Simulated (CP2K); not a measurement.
# AlCl3 (aluminium trichloride (monomer)): PM3

Aim: the energy change on altering one bond length of AlCl3 (aluminium trichloride (monomer)) at PM3, from 2 runs. 

The calculation is run with CP2K 2026.2.

2 further runs of the same task are left out: 2 set aside as unsound or not needed.

## Step 1: The structure to begin with

AlCl3: 4 atoms, total charge 0, spin state singlet. As SMILES, `Cl[Al](Cl)Cl`. The shape is that of a PBE0-D4/def2-TZVP optimisation.

Bond lengths: Cl1–Al2 2.069 Å, Al2–Cl3 2.069 Å, Al2–Cl4 2.069 Å. Angles: Cl1–Al2–Cl3 120.0°, Cl1–Al2–Cl4 120.0°, Cl3–Al2–Cl4 120.0°.

## Step 2: A single-point energy at PM3

qs.inp reads:

```
&force_eval
    method Quickstep
    &dft
        ! Quickstep
        &qs
            method PM3
            eps_default 1.0E-10
            &se
                &coulomb
                    cutoff [angstrom] 50
                    rc_range [angstrom] 0
                &end coulomb
                &exchange
                    cutoff [angstrom] 50
                    rc_range [angstrom] 0
                &end exchange
            &end se
        &end qs
        ! no periodic images
        &poisson
            periodic NONE
            poisson_solver ANALYTIC
        &end poisson
        ! SCF settings
        &scf
            scf_guess ATOMIC
            eps_scf 1.0E-06
            max_scf 100
            &diagonalization
                algorithm STANDARD
            &end diagonalization
            &mixing
                method DIRECT_P_MIXING
                alpha 0.4
            &end mixing
        &end scf
        ! extra output
        &print
            &moments
                periodic F
                reference COM
                max_moment 1
            &end moments
            &mo ON
                energies T
                occupation_numbers T
                ndigits 6
                &each
                    qs_scf 0
                &end each
                add_last NUMERIC
            &end mo
            &hirshfeld OFF
            &end hirshfeld
        &end print
    &end dft
    ! structure
    &subsys
        ! vacuum box
        &cell
            abc 18.9 18.3 19.3
            periodic NONE
        &end cell
        &coord
            Cl    -1.135050    -0.108440     1.726210
            Al     0.000010     0.000000    -0.000020
            Cl     1.741960    -1.104030    -0.163630
            Cl    -0.606920     1.212480    -1.562570
        &end coord
        &topology
            &center_coordinates
            &end center_coordinates
        &end topology
    &end subsys
&end force_eval
&global
    project_name qs
    run_type ENERGY
    print_level MEDIUM
&end global
```

Started as:

```bash
$ OMP_NUM_THREADS=1 cp2k.psmp qs.inp > qs.out
```

Output:

```text
CP2K| version string:                                       CP2K version 2026.2
[...]
 GLOBAL| Method name                                                        CP2K
[...]
 GLOBAL| Run type                                                         ENERGY
[...]
                             - Atoms:                                          4
[...]
                             - Spherical basis functions:                     16
[...]
 Number of electrons:                                                         24
[...]
     1 P_Mix/Diag. 0.40E+00    0.0     0.62251339       -34.3530048816 -3.44E+01
[...]
    17 DIIS/Diag.  0.13E-07    0.0     0.00000004       -36.9275062957 -1.80E-12
  *** SCF run converged in    17 steps ***
  Core-core repulsion energy [eV]:                            919.87327250659632
  Core Hamiltonian energy [eV]:                             -1524.41685560888982
  Two-electron integral energy [eV]:                         -800.60993115153497
  Electronic energy [eV]:                                   -1924.72182118465707
  Total energy [eV]:                                        -1004.84854867806087
  Atomic reference energy [eV]:                               999.66799521977794
  Heat of formation [kcal/mol]:                              -119.46641028574497
[...]
 SE_DIPOLE| Moment [Debye]         -0.00004836       0.00001725       0.00009537
 SE_DIPOLE| Derivative [a.u.]       0.00000000       0.00000000       0.00000000
 ENERGY| Total FORCE_EVAL ( QS ) energy [hartree]            -36.927506295713556
[...]
```

It took 1.8 s on 1 thread of AMD EPYC (Zen 3), shared host; peak memory 0.18 GiB.

## Step 3: The distorted shape

mol.inp reads:

```
&global
  project mol
  run_type ENERGY
  print_level MEDIUM
&end global

&force_eval
  method Quickstep
  &dft
    charge 0
    multiplicity 1
    ! Quickstep
    &qs
      method PM3
      eps_default 1.0E-10
      &se
        &coulomb
          cutoff [angstrom] 50
          rc_range [angstrom] 0
        &end coulomb
        &exchange
          cutoff [angstrom] 50
          rc_range [angstrom] 0
        &end exchange
      &end se
    &end qs
    ! no periodic images
    &poisson
      periodic NONE
      poisson_solver ANALYTIC
    &end poisson
    &scf
      scf_guess ATOMIC
      eps_scf 1.0E-06
      max_scf 100
      &diagonalization
        algorithm STANDARD
      &end diagonalization
      &mixing
        method DIRECT_P_MIXING
        alpha 0.4
      &end mixing
    &end scf
    &print
      &moments
        periodic F
        reference COM
        max_moment 1
      &end moments
      &mo ON
        energies T
        occupation_numbers T
        ndigits 6
        &each
          qs_scf 0
        &end each
        add_last NUMERIC
      &end mo
      &hirshfeld OFF
      &end hirshfeld
    &end print
  &end dft
  ! atoms, cell and kinds
  &subsys
    &cell
      abc [angstrom] 19 18.3 19.5
      periodic NONE
    &end cell
    &coord
      Cl    -1.305289    -0.124704     1.985115
      Al     0.000010     0.000000    -0.000020
      Cl     1.741960    -1.104030    -0.163630
      Cl    -0.606920     1.212480    -1.562570
    &end coord
    &topology
      &center_coordinates
      &end center_coordinates
    &end topology
  &end subsys
&end force_eval
```

Started as:

```bash
$ OMP_NUM_THREADS=1 cp2k.psmp mol.inp > mol.out
```

Output:

```text
CP2K| version string:                                       CP2K version 2026.2
[...]
 GLOBAL| Method name                                                        CP2K
[...]
 GLOBAL| Run type                                                         ENERGY
[...]
                             - Atoms:                                          4
[...]
                             - Spherical basis functions:                     16
[...]
 Number of electrons:                                                         24
[...]
     1 P_Mix/Diag. 0.40E+00    0.0     0.64023746       -34.4154394031 -3.44E+01
[...]
    18 DIIS/Diag.  0.17E-06    0.0     0.00000065       -36.9164514130 -1.08E-10
  *** SCF run converged in    18 steps ***
  Core-core repulsion energy [eV]:                            883.14710486116940
  Core Hamiltonian energy [eV]:                             -1522.66470472884612
  Two-electron integral energy [eV]:                         -730.06026030417718
  Electronic energy [eV]:                                   -1887.69483488093465
  Total energy [eV]:                                        -1004.54773001976525
  Atomic reference energy [eV]:                               999.66799521977794
  Heat of formation [kcal/mol]:                              -112.52936667777189
[...]
 SE_DIPOLE| Moment [Debye]         -0.74440462      -0.07109834       1.13213495
 SE_DIPOLE| Derivative [a.u.]       0.00000000       0.00000000       0.00000000
 ENERGY| Total FORCE_EVAL ( QS ) energy [hartree]            -36.916451412952675
[...]
```

It took 2.1 s on 1 thread of AMD EPYC (Zen 3), shared host; peak memory 0.18 GiB.

## Step 4: Outcome

At PM3:

```
                                                           quantity            value
                                          first shape: total energy     -36.92751 Eh
                                         first shape: dipole moment           0.00 D
                                           first shape: HOMO energy        -11.32 eV
                                     first shape: heat of formation  -119.5 kcal/mol
                                      distorted shape: total energy     -36.91645 Eh
                                     distorted shape: dipole moment           1.36 D
                                       distorted shape: HOMO energy        -10.88 eV
                                 distorted shape: heat of formation  -112.5 kcal/mol
energy change with the Cl1–Al2 bond stretched from 2.069 to 2.379 Å         0.301 eV
```

What this shows: With the Cl1–Al2 bond stretched from 2.069 to 2.379 Å the energy rises by 0.30 eV (29.0 kJ/mol). The first shape isn't relaxed at this level, so the change isn't measured from a minimum.
